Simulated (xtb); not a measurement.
# C2H4Br2 (SMILES CC(Br)Br) at GFN1-xTB

What is the vertical singlet–triplet gap of C2H4Br2 at GFN1-xTB? 

The calculation is run with xtb 6.7.1.

12 further runs of the same task are left out: 12 set aside as unsound or not needed.

## (1) The molecule

C2H4Br2: 8 atoms, total charge 0, spin state singlet. SMILES: `CC(Br)Br`. The shape is that of a GFN2-xTB optimisation.

Bond lengths: C1–C2 1.508 Å, C2–Br3 1.961 Å, C2–Br4 1.960 Å, C1–H5 1.089 Å, C1–H6 1.089 Å, C1–H7 1.090 Å, C2–H8 1.090 Å. Some angles: C1–C2–Br3 110.9°, C1–C2–Br4 111.1°, Br3–C2–Br4 109.3°, C1–C2–H8 112.9°, Br3–C2–H8 106.2°, Br4–C2–H8 106.3°, C2–C1–H5 110.8°, C2–C1–H6 109.8°, C2–C1–H7 109.9°, H5–C1–H6 108.6°.

## (2) Energy and gradient at GFN1-xTB

File coord:

```
$coord
      0.377756252313      1.554828860820      0.037133118349  c
     -0.338582229749     -1.191245554442      0.291471357462  c
      2.428184686577     -3.386880544122     -0.828285857685  br
     -3.381797180847     -1.961403436533     -1.673843812149  br
      0.780815937434      2.027619439940     -1.924837236021  h
     -1.168304279289      2.743712257605      0.696515255015  h
      2.053263023451      1.948704476975      1.167057060046  h
     -0.751336209890     -1.735316602983      2.234790114982  h
$end
```

Launch:

```
$ xtb coord --grad -u 0 --json --gfn 1 | tee run.log
```

Output:

```text
* xtb version 6.7.1
[...]
          :  # basis functions                  36          :
[...]
          :  # electrons                        26          :
[...]
          :  Hamiltonian                  GFN1-xTB          :
[...]
          :  net charge                          0          :
          :  unpaired electrons                  0          :
[...]
   *** convergence criteria satisfied after 9 iterations ***
[...]
         ::                     SUMMARY                     ::
         :::::::::::::::::::::::::::::::::::::::::::::::::::::
         :: total energy             -14.139682102417 Eh    ::
         :: gradient norm              0.006838701022 Eh/a0 ::
         :: HOMO-LUMO gap              4.504535044189 eV    ::
         ::.................................................::
         :: SCC energy               -14.232053506193 Eh    ::
         :: -> electrostatic           0.005573520032 Eh    ::
         :: repulsion energy           0.095378132652 Eh    ::
         :: dispersion energy         -0.003006728877 Eh    ::
         :: halogen bond corr.         0.000000000000 Eh    ::
         :: add. restraining           0.000000000000 Eh    ::
         :: total charge               0.000000000000 e     ::
         :::::::::::::::::::::::::::::::::::::::::::::::::::::
[...]
        13        2.0000           -0.4256014             -11.5812 (HOMO)
        14                         -0.2600628              -7.0767 (LUMO)
[...]
     #   Z sym  total        # sym  WBO       # sym  WBO       # sym  WBO
 ---------------------------------------------------------------------------
     1   6 c    3.995 --     2 c    1.040     5 h    0.987     7 h    0.978
                             6 h    0.978
     2   6 c    3.947 --     1 c    1.040     8 h    0.996     4 br   0.954
                             3 br   0.953
     3  35 br   1.049 --     2 c    0.953
     4  35 br   1.050 --     2 c    0.954
     5   1 h    1.013 --     1 c    0.987
     6   1 h    1.010 --     1 c    0.978
     7   1 h    1.010 --     1 c    0.978
     8   1 h    1.024 --     2 c    0.996
 ---------------------------------------------------------------------------
[...]
          | TOTAL ENERGY              -14.139682102417 Eh   |
          | GRADIENT NORM               0.006838701022 Eh/α |
          | HOMO-LUMO GAP               4.504535044189 eV   |
           -------------------------------------------------
[...]
```

Standard error:

```text
normal termination of xtb
```

Wall time 0.11 s (1 thread of AMD EPYC 7R43 (Zen 3), shared host).

## (3) The triplet at the same level

File struc.tmol:

```
$coord
      0.377756252313      1.554828860820      0.037133118349  c
     -0.338582229749     -1.191245554442      0.291471357462  c
      2.428184686577     -3.386880544122     -0.828285857685  br
     -3.381797180847     -1.961403436533     -1.673843812149  br
      0.780815937434      2.027619439940     -1.924837236021  h
     -1.168304279289      2.743712257605      0.696515255015  h
      2.053263023451      1.948704476975      1.167057060046  h
     -0.751336209890     -1.735316602983      2.234790114982  h
$end
```

Launch:

```
$ xtb struc.tmol --grad --json --gfn 1 -u 2 --parallel 1 > out.txt
```

Output:

```text
* xtb version 6.7.1
[...]
          :  # basis functions                  36          :
[...]
          :  # electrons                        26          :
[...]
          :  Hamiltonian                  GFN1-xTB          :
[...]
          :  net charge                          0          :
          :  unpaired electrons                  2          :
[...]
   *** convergence criteria satisfied after 15 iterations ***
[...]
         ::                     SUMMARY                     ::
         :::::::::::::::::::::::::::::::::::::::::::::::::::::
         :: total energy             -13.969737873768 Eh    ::
         :: gradient norm              0.078792374994 Eh/a0 ::
         :: HOMO-LUMO gap              0.709020862994 eV    ::
         ::.................................................::
         :: SCC energy               -14.062109277543 Eh    ::
         :: -> electrostatic           0.001835847457 Eh    ::
         :: repulsion energy           0.095378132652 Eh    ::
         :: dispersion energy         -0.003006728877 Eh    ::
         :: halogen bond corr.         0.000000000000 Eh    ::
         :: add. restraining           0.000000000000 Eh    ::
         :: total charge               0.000000000000 e     ::
         :::::::::::::::::::::::::::::::::::::::::::::::::::::
[...]
        14        1.0000           -0.2610316              -7.1030 (HOMO)
        15        0.0000           -0.2349756              -6.3940 (LUMO)
[...]
     #   Z sym  total        # sym  WBO       # sym  WBO       # sym  WBO
 ---------------------------------------------------------------------------
     1   6 c    3.977 --     2 c    1.017     5 h    0.984     7 h    0.980
                             6 h    0.980
     2   6 c    3.736 --     1 c    1.017     8 h    0.955     4 br   0.880
                             3 br   0.878
     3  35 br   1.337 --     2 c    0.878     4 br   0.403
     4  35 br   1.339 --     2 c    0.880     3 br   0.403
     5   1 h    1.008 --     1 c    0.984
     6   1 h    1.011 --     1 c    0.980
     7   1 h    1.011 --     1 c    0.980
     8   1 h    1.007 --     2 c    0.955
 ---------------------------------------------------------------------------
[...]
          | TOTAL ENERGY              -13.969737873768 Eh   |
          | GRADIENT NORM               0.078792374994 Eh/α |
          | HOMO-LUMO GAP               0.709020862994 eV   |
           -------------------------------------------------
[...]
```

Standard error:

```text
normal termination of xtb
```

Run time: 0.11 s. Hardware: 1 thread of AMD EPYC 7R43 (Zen 3), shared host.

## (4) Results

Level: GFN1-xTB.

| quantity | value |
| --- | --- |
| singlet: total energy | -14.13968 Eh |
| singlet: dipole moment | 2.13 D |
| singlet: HOMO energy | -11.58 eV |
| singlet: LUMO energy | -7.08 eV |
| singlet: HOMO–LUMO gap | 4.50 eV |
| singlet: dispersion energy | -7.89 kJ/mol |
| singlet: largest force on an atom | 0.235 eV/Å |
| triplet: total energy | -13.96974 Eh |
| triplet: dipole moment | 2.53 D |
| triplet: HOMO energy (partly filled) | -7.10 eV |
| triplet: LUMO energy | -6.39 eV |
| triplet: dispersion energy | -7.89 kJ/mol |
| triplet: largest force on an atom | 2.485 eV/Å |
| vertical energy of the triplet above the singlet | 4.624 eV |

**Reading.** The method runs without spin polarisation, so open shells lack the exchange term that lowers high spin: such gaps come out too high and can have the wrong sign. At this shape the triplet lies 4.62 eV (107 kcal/mol) above the singlet. Mulliken charges (singlet) run from -0.09 on C1 to +0.12 on C2. Mulliken charges (triplet) run from -0.09 on C1 to +0.04 on C2.
